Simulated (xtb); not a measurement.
# C3H9PSi (SMILES C=CP(C)[SiH3]) at GFN2-xTB

Wanted: a geometry optimisation of C3H9PSi. 

Program for the calculation: xtb 6.7.1.

2 further runs of the same task are left out: 1 that didn't finish, 1 set aside as unsound or not needed.

**1. The molecule**

C3H9PSi: 14 atoms, total charge 0, spin state singlet. As SMILES, `C=CP(C)[SiH3]`. The shape is that of a GFN2-xTB optimisation. This is one conformer, not always the lowest. The run starts from this shape.

Bond lengths: C1–C2 1.325 Å, C2–P3 1.814 Å, P3–C4 1.854 Å, P3–Si5 2.242 Å, C1–H6 1.078 Å, C1–H7 1.078 Å, C2–H8 1.084 Å, C4–H9 1.090 Å, C4–H10 1.088 Å, C4–H11 1.089 Å, Si5–H12 1.464 Å, Si5–H13 1.461 Å, Si5–H14 1.467 Å. Some angles: C1–C2–P3 123.5°, C2–P3–C4 98.4°, C2–P3–Si5 98.4°, C4–P3–Si5 99.3°, C1–C2–H8 120.6°, P3–C2–H8 115.8°, C2–C1–H6 122.1°, C2–C1–H7 121.5°, P3–C4–H9 108.9°, P3–C4–H10 108.8°.

**2. A structure relaxation at GFN2-xTB**

struc.xyz

```xyz
14
start
C     -2.23398     0.47335     0.73201
C     -1.22658    -0.34966     0.48007
P      0.50068     0.03105     0.88074
C      1.27881    -1.52196     0.23355
Si     0.94082     1.40023    -0.83977
H     -3.25516     0.21463     0.50417
H     -2.07090     1.44479     1.16960
H     -1.40791    -1.33228     0.05958
H      1.02977    -2.34602     0.90159
H      2.35962    -1.39637     0.22926
H      0.93641    -1.75626    -0.77327
H      2.38651     1.62938    -0.83888
H      0.21266     2.64217    -0.58933
H      0.54925     0.86695    -2.14933
```

Started as:

```bash
xtb --gfn 2 -o vtight -P 1 -- struc.xyz > struc.out 2> xtb.err
```

Log:

```text
* xtb version 6.7.1
[...]
          :  # basis functions                  41          :
[...]
          :  # electrons                        30          :
[...]
          :  Hamiltonian                  GFN2-xTB          :
[...]
          :  net charge                          0          :
          :  unpaired electrons                  0          :
[...]
   *** convergence criteria satisfied after 13 iterations ***
[...]
   *** GEOMETRY OPTIMIZATION CONVERGED AFTER 16 ITERATIONS ***
[...]
   *** convergence criteria satisfied after 3 iterations ***
[...]
         ::                     SUMMARY                     ::
         :::::::::::::::::::::::::::::::::::::::::::::::::::::
         :: total energy             -15.216145450903 Eh    ::
         :: gradient norm              0.000025134422 Eh/a0 ::
         :: HOMO-LUMO gap              3.536242520025 eV    ::
         ::.................................................::
         :: SCC energy               -15.429243426618 Eh    ::
         :: -> isotropic ES            0.015403870070 Eh    ::
         :: -> anisotropic ES          0.004764214122 Eh    ::
         :: -> anisotropic XC          0.010821375787 Eh    ::
         :: -> dispersion             -0.010238864629 Eh    ::
         :: repulsion energy           0.213097975715 Eh    ::
         :: add. restraining           0.000000000000 Eh    ::
         :: total charge               0.000000000000 e     ::
         :::::::::::::::::::::::::::::::::::::::::::::::::::::
[...]
        15        2.0000           -0.3565060              -9.7010 (HOMO)
        16                         -0.2265515              -6.1648 (LUMO)
[...]
     #   Z          covCN         q      C6AA      α(0)
     1   6 C        2.918    -0.089    30.232     9.016
     2   6 C        2.833    -0.034    28.842     8.801
     3  15 P        2.868    -0.226   170.829    23.487
     4   6 C        3.699    -0.091    22.403     6.769
     5  14 Si       3.684     0.454    98.414    19.005
     6   1 H        0.926     0.035     2.511     2.478
     7   1 H        0.926     0.038     2.482     2.464
     8   1 H        0.926     0.036     2.508     2.476
     9   1 H        0.926     0.048     2.348     2.396
    10   1 H        0.926     0.038     2.479     2.462
    11   1 H        0.925     0.040     2.443     2.444
    12   1 H        0.918    -0.086     5.092     3.529
    13   1 H        0.919    -0.088     5.150     3.549
    14   1 H        0.917    -0.075     4.749     3.409
[...]
     #   Z sym  total        # sym  WBO       # sym  WBO       # sym  WBO
 ---------------------------------------------------------------------------
     1   6 C    3.993 --     2 C    1.927     7 H    0.975     6 H    0.973
     2   6 C    3.985 --     1 C    1.927     3 P    1.070     8 H    0.952
     3  15 P    3.380 --     2 C    1.070     4 C    1.061     5 Si   0.928
     4   6 C    3.995 --     3 P    1.061    10 H    0.973     9 H    0.967
                            11 H    0.967
     5  14 Si   3.639 --     3 P    0.928    13 H    0.883    12 H    0.882
                            14 H    0.881
     6   1 H    0.998 --     1 C    0.973
     7   1 H    0.999 --     1 C    0.975
     8   1 H    0.999 --     2 C    0.952
     9   1 H    0.998 --     4 C    0.967
    10   1 H    0.998 --     4 C    0.973
    11   1 H    0.998 --     4 C    0.967
[...]
molecular dipole:
                 x           y           z       tot (Debye)
 q only:        0.205       0.151      -0.593
   full:        0.002      -0.253      -0.595       1.644
molecular quadrupole (traceless):
[...]
          | TOTAL ENERGY              -15.216145450903 Eh   |
          | GRADIENT NORM               0.000025134422 Eh/α |
          | HOMO-LUMO GAP               3.536242520025 eV   |
           -------------------------------------------------
[...]
```

Standard error:

```text
normal termination of xtb
```

It took 0.18 s on 1 thread of Intel Xeon at 2.70GHz, shared host.

Step by step:

| step | energy from the first frame kept (eV) |
| --- | --- |
| 0 | 0.0000 |
| 1 | 0.0000 |
| 2 | -0.0001 |
| 3 | -0.0001 |
| 4 | -0.0001 |
| 5 | -0.0001 |
| 6 | -0.0001 |
| 7 | -0.0001 |
| 8 | -0.0001 |
| 9 | -0.0002 |
| 10 | -0.0002 |
| 11 | -0.0002 |
| 12 | -0.0002 |
| 13 | -0.0002 |
| 14 | -0.0002 |
| 15 | -0.0002 |

After the run. Bond lengths: C1–C2 1.325 Å, C2–P3 1.813 Å, P3–C4 1.854 Å, P3–Si5 2.243 Å, C1–H6 1.078 Å, C1–H7 1.078 Å, C2–H8 1.084 Å, C4–H9 1.090 Å, C4–H10 1.088 Å, C4–H11 1.089 Å, Si5–H12 1.464 Å, Si5–H13 1.461 Å, Si5–H14 1.467 Å. Some angles: C1–C2–P3 123.6°, C2–P3–C4 98.4°, C2–P3–Si5 98.5°, C4–P3–Si5 99.1°, C1–C2–H8 120.6°, P3–C2–H8 115.7°, C2–C1–H6 122.0°, C2–C1–H7 121.6°, P3–C4–H9 109.0°, P3–C4–H10 108.7°.

**3. Results**

At GFN2-xTB:

| quantity | value |
| --- | --- |
| total energy at the end | -15.21615 Eh |
| dipole moment | 1.64 D |
| HOMO energy | -9.70 eV |
| LUMO energy | -6.16 eV |
| HOMO–LUMO gap | 3.54 eV |
| dispersion energy | -26.88 kJ/mol |
| mean polarisability (D4 model) | 92.3 bohr³ |

What this shows: At the final geometry: Bond lengths: C1–C2 1.325 Å, C2–P3 1.813 Å, P3–C4 1.854 Å, P3–Si5 2.243 Å, C1–H6 1.078 Å, C1–H7 1.078 Å, C2–H8 1.084 Å, C4–H9 1.090 Å, C4–H10 1.088 Å, C4–H11 1.089 Å, Si5–H12 1.464 Å, Si5–H13 1.461 Å, Si5–H14 1.467 Å. Some angles: C1–C2–P3 123.6°, C2–P3–C4 98.4°, C2–P3–Si5 98.5°, C4–P3–Si5 99.1°, C1–C2–H8 120.6°, P3–C2–H8 115.7°, C2–C1–H6 122.0°, C2–C1–H7 121.6°, P3–C4–H9 109.0°, P3–C4–H10 108.7°. The optimisation took 16 steps and changed the energy by -0.000 eV.
